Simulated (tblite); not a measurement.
# One shape, several levels: AlCNClF (SMILES N#[C][Al]([F])[Cl])

Wanted: a comparison of 3 runs (GFN1-xTB, GFN2-xTB, IPEA1-xTB) of AlCNClF. 

The results are computed with tblite 0.8.0.

31 further runs of the same task are left out: 31 set aside as unsound or not needed.

## (1) The system as given

AlCNClF has 5 atoms, charge 0, and is taken as a singlet. As SMILES, `N#[C][Al]([F])[Cl]`. One bond was lengthened or shortened from a relaxed shape.

Bond lengths: N1–C2 1.320 Å, C2–Al3 1.965 Å, Al3–F4 1.645 Å, Al3–Cl5 2.012 Å. Angles: N1–C2–Al3 179.2°, C2–Al3–F4 112.6°, C2–Al3–Cl5 122.1°, F4–Al3–Cl5 125.3°.

## (2) Energy and forces at GFN1-xTB (run 1)

Contents of xtb_job.py:

```python
import json
import numpy as np
from ase import Atoms
from ase.units import Bohr
from tblite.ase import TBLite
from ase.units import kcal, mol as mol_
from ase.units import Debye

system = Atoms(["N", "C", "Al", "F", "Cl"], positions=Bohr * np.array([
    [2.503154, -2.790107, 3.203619],
    [1.207837, -1.424117, 1.567887],
    [-0.695344, 0.652655, -0.850244],
    [-2.972690, -0.931711, -2.250645],
    [0.126007, 4.315076, -1.457225],
]))
start = system.get_positions()

system.calc = TBLite(method="GFN1-xTB", multiplicity=1, accuracy=0.1, verbosity=0)
print(f"Energy: {system.get_potential_energy() / (kcal / mol_):.6f} kcal/mol")
print(f"Dipole: {np.linalg.norm(system.get_dipole_moment()) / Debye:.4f} D")
print("Charges:", np.round(system.get_charges(), 4))
print("Forces (eV/angstrom):")
for a, F in zip(system, system.get_forces()):
    print(f"{a.symbol:<2} {F[0]:11.6f} {F[1]:11.6f} {F[2]:11.6f}")
json.dump(dict(energy=system.get_potential_energy(), forces=system.get_forces().tolist(), dipole=system.get_dipole_moment().tolist(), charges=system.get_charges().tolist(),
               symbols=system.get_chemical_symbols(), start=start.tolist(), final=system.positions.tolist()), open("results.json", "w"))
```

Run with:

```sh
$ python xtb_job.py
```

The program printed:

```text
Energy: -10066.414298 kcal/mol
Dipole: 2.4872 D
Charges: [-0.2229  0.1031  0.5103 -0.3302 -0.0602]
Forces (eV/angstrom):
N    -6.035992    6.409831   -7.639361
C     5.583479   -5.994003    7.090995
Al    0.259659   -1.274020    0.695717
F     0.195117    0.300638    0.057866
Cl   -0.002263    0.557555   -0.205216
```

It took 0.27 s on 1 thread of Intel Xeon at 2.70GHz, shared host.

## (3) Energy and gradient at GFN2-xTB (run 2)

Contents of run.py:

```python
import json
import numpy as np
from tblite.interface import Calculator
from tblite.interface import symbols_to_numbers

geometry = """
N      1.324612    -1.476461     1.695282
C      0.639160    -0.753610     0.829690
Al    -0.367960     0.345370    -0.449930
F     -1.573080    -0.493040    -1.190990
Cl     0.066680     2.283440    -0.771130
"""
lines = [l.split() for l in geometry.strip().splitlines()]
symbols = [l[0] for l in lines]
numbers = np.array(symbols_to_numbers(symbols))
positions = np.array([l[1:4] for l in lines], float) / 0.5291772

calc = Calculator("GFN2-xTB", numbers, positions, charge=0, uhf=0)
calc.set("verbosity", 0)
calc.set("accuracy", 0.1)
result = calc.singlepoint()

print(f"total energy: {result.get('energy') * 27.211386:.8f} eV")
eps = np.atleast_2d(result.get("orbital-energies")) * 27.211386
occ = np.atleast_2d(result.get("orbital-occupations"))
filled = occ.sum(axis=0) if eps.shape[0] == 1 else occ[0]
homo = np.nonzero(filled > 0.5)[0].max()
print(f"HOMO {eps[0, homo]:.4f} eV")
if homo + 1 < eps.shape[1]:
    print(f"LUMO {eps[0, homo + 1]:.4f} eV, gap {eps[0, homo + 1] - eps[0, homo]:.4f} eV")
mu = result.get("dipole") * 2.541746
print(f"Dipole moment: {np.linalg.norm(mu):.4f} D, components " + " ".join(f"{c:.4f}" for c in mu))
q = result.get("charges")
g = result.get("gradient")
print("atom     charge      dE/dx        dE/dy        dE/dz   (Eh/bohr)")
for i, s in enumerate(symbols):
    print(f"{s:<2}{i + 1:<3} {q[i]:9.4f} {g[i, 0]:12.7f} {g[i, 1]:12.7f} {g[i, 2]:12.7f}")
print(f"gradient norm {np.linalg.norm(g):.6f} Eh/bohr")
out = {k: np.asarray(result.get(k)).tolist() for k in ("energy", "gradient", "charges", "dipole", "orbital-energies", "orbital-occupations")}
out.update(symbols=symbols, positions=(positions * 0.529177210903).tolist())
json.dump(out, open("results.json", "w"))
```

Run with:

```sh
$ python run.py
```

The program printed:

```text
total energy: -420.85655901 eV
HOMO -12.0147 eV
LUMO -8.5911 eV, gap 3.4237 eV
Dipole moment: 3.0852 D, components -0.4516 2.7128 -1.3984
atom     charge      dE/dx        dE/dy        dE/dz   (Eh/bohr)
N 1     -0.1479    0.1220019   -0.1286806    0.1540846
C 2      0.0037   -0.1194600    0.1259467   -0.1507898
Al3      0.4319   -0.0026171    0.0024464   -0.0034608
F 4     -0.2213   -0.0002349   -0.0003951    0.0000469
Cl5     -0.0664    0.0003101    0.0006827    0.0001191
gradient norm 0.328758 Eh/bohr
```

It took 0.18 s on 1 thread of Intel Xeon at 2.70GHz, shared host.

## (4) Energy and gradient at IPEA1-xTB (run 3)

Contents of start.xyz:

```xyz
5

N      1.324612    -1.476461     1.695282
C      0.639160    -0.753610     0.829690
Al    -0.367960     0.345370    -0.449930
F     -1.573080    -0.493040    -1.190990
Cl     0.066680     2.283440    -0.771130
```

Contents of script.py:

```python
"""IPEA1-xTB energy and gradient"""
import json
import numpy as np
from tblite.interface import Calculator
from tblite.interface import symbols_to_numbers

symbols = list(map(str, np.loadtxt("start.xyz", skiprows=2, usecols=0, dtype=str, ndmin=1)))
numbers = np.array(symbols_to_numbers(symbols))
positions = np.loadtxt("start.xyz", skiprows=2, usecols=(1, 2, 3), ndmin=2) / 0.529177210903

calc = Calculator("IPEA1-xTB", numbers, positions, charge=0, uhf=0)
calc.set("verbosity", 0)
calc.set("accuracy", 0.1)
calc.add("spin-polarization", 1.0)
sp = calc.singlepoint()

print(f"total energy: {sp.get('energy') * 27.211386:.8f} eV")
eps = np.atleast_2d(sp.get("orbital-energies")) * 27.211386
occ = np.atleast_2d(sp.get("orbital-occupations"))
filled = occ.sum(axis=0) if eps.shape[0] == 1 else occ[0]
homo = np.nonzero(filled > 0.5)[0].max()
print("  MO   occupation   energy/eV")
for i in range(max(0, homo - 4), min(eps.shape[1], homo + 5)):
    print(f"{i + 1:4d} {filled[i]:10.4f} {eps[0, i]:12.4f}")
mu = sp.get("dipole") * 2.541746
print(f"dipole: {np.linalg.norm(mu):.4f} D, components " + " ".join(f"{c:.4f}" for c in mu))
q = sp.get("charges")
g = sp.get("gradient")
print("atom     charge      dE/dx        dE/dy        dE/dz   (Eh/bohr)")
for i, s in enumerate(symbols):
    print(f"{s:<2}{i + 1:<3} {q[i]:9.4f} {g[i, 0]:12.7f} {g[i, 1]:12.7f} {g[i, 2]:12.7f}")
print(f"gradient norm {np.linalg.norm(g):.6f} Eh/bohr")
out = {k: np.asarray(sp.get(k)).tolist() for k in ("energy", "gradient", "charges", "dipole", "orbital-energies", "orbital-occupations")}
out.update(symbols=symbols, positions=(positions * 0.529177210903).tolist())
json.dump(out, open("results.json", "w"))
```

Run with:

```sh
$ python script.py
```

The program printed:

```text
total energy: -472.42491426 eV
  MO   occupation   energy/eV
   9     1.0000     -14.4009
  10     1.0000     -14.2564
  11     1.0000     -14.2520
  12     1.0000     -14.1068
  13     1.0000     -13.9618
  14     0.0000      -8.1114
  15     0.0000      -7.7915
  16     0.0000      -7.5526
  17     0.0000      -4.7025
dipole: 2.6413 D, components -1.0534 1.8070 -1.6130
atom     charge      dE/dx        dE/dy        dE/dz   (Eh/bohr)
N 1     -0.2165    0.1530793   -0.1620493    0.1935455
C 2      0.0913   -0.1360710    0.1435904   -0.1719348
Al3      0.4351   -0.0130235    0.0187970   -0.0183863
F 4     -0.2627   -0.0079197   -0.0089861   -0.0035641
Cl5     -0.0471    0.0039349    0.0086480    0.0003398
gradient norm 0.396176 Eh/bohr
```

Wall time 0.25 s (1 thread of Intel Xeon at 2.70GHz, shared host).

## (5) The series

| run | level | spin polarization | energy (Eh) | dipole moment (D) | largest force (eV/Å) | wall time |
| --- | --- | --- | --- | --- | --- | --- |
| 1 | GFN1-xTB | – | -16.041852 | 2.49 | 11.657 | 0.27 s |
| 2 | GFN2-xTB | – | -15.466193 | 3.09 | 12.080 | 0.18 s |
| 3 | IPEA1-xTB | 1 | -17.361296 | 2.64 | 15.181 | 0.25 s |

## (6) Results

```
                       quantity         value
            run 3: total energy  -17.36130 Eh
           run 3: dipole moment        2.64 D
             run 3: HOMO energy     -13.96 eV
             run 3: LUMO energy      -8.11 eV
           run 3: HOMO–LUMO gap       5.85 eV
run 3: largest force on an atom   15.181 eV/Å
```

The dipole moment (its size) runs from 2.49 D (GFN1-xTB) to 3.09 D (GFN2-xTB). Force-field and semi-empirical energies have zeros of their own, so their totals don't compare. All runs together took 0.7 s, the longest 0.27 s.
